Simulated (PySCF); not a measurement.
# C3N3O2Re (Re(O)2(CN)3-): the cost of one run

Program: PySCF 2.14.0. Level of theory: BP86, Re def2-SVP with ECP60, O def2-SVP, C def2-SVP, N def2-SVP; scalar-relativistic core potentials, no spin–orbit coupling. These are calculated values, not measurements.

3 further runs of the same task are left out: 2 for a known fault of the program, 1 that didn't finish.

## Step 1: The system as given

9 atoms, charge -1, spin multiplicity 2.

Bond lengths: Re1–O2 1.480 Å, Re1–O3 1.480 Å, Re1–C4 2.014 Å, Re1–C6 2.014 Å, Re1–C8 2.014 Å, C4–N5 1.170 Å, C6–N7 1.170 Å, C8–N9 1.170 Å. Angles: O2–Re1–O3 180.0°, O2–Re1–C4 90.0°, O2–Re1–C6 90.0°, O2–Re1–C8 90.0°, O3–Re1–C4 90.0°, O3–Re1–C6 90.0°, O3–Re1–C8 90.0°, C4–Re1–C6 120.0°, C4–Re1–C8 120.0°, C6–Re1–C8 120.0°, Re1–C4–N5 180.0°, Re1–C6–N7 180.0°, Re1–C8–N9 180.0°.

Geometry (Å):

```xyz
9
charge -1, multiplicity 2
Re    0.0000    0.0000    0.0000
O     0.0000    0.0000    1.4800
O     0.0000    0.0000   -1.4800
C     2.0140    0.0000    0.0000
N     3.1840    0.0000    0.0000
C    -1.0070    1.7442    0.0000
N    -1.5920    2.7574    0.0000
C    -1.0070   -1.7442    0.0000
N    -1.5920   -2.7574    0.0000
```

Formal oxidation states: Re +6.

## Step 2: SCF at the start, doublet

run.py (the lines that set the calculation) reads:

```python
mol = gto.M(atom='''
Re     0.00000     0.00000     0.00000
O      0.00000     0.00000     1.48000
O      0.00000     0.00000    -1.48000
C      2.01400     0.00000     0.00000
N      3.18400     0.00000     0.00000
C     -1.00700     1.74420     0.00000
N     -1.59200     2.75740     0.00000
C     -1.00700    -1.74420     0.00000
N     -1.59200    -2.75740     0.00000''',
    basis={'Re': 'def2-SVP', 'O': 'def2-SVP', 'C': 'def2-SVP', 'N': 'def2-SVP'},
    ecp={'Re': 'def2-SVP'},
    charge=-1, spin=1)
mf = dft.UKS(mol, xc='B88,P86')
mf.grids.atom_grid = (50, 194)
mf = mf.density_fit()  # fitting sets: Re def2-universal-JKFIT, O def2-universal-JKFIT, C def2-universal-JKFIT, N def2-universal-JKFIT
mf.conv_tol = 1e-08; mf.max_cycle = 55
mf.kernel(dm0)  # dm0: free metal ions and neutral atoms
```

Run with:

```sh
$ OMP_NUM_THREADS=4 python run.py
```

**Question.** How long does this run take on 4 threads of Arm Neoverse V1, shared host, and how much memory does it need?

About 34 s, with a peak of 1.2 GiB.
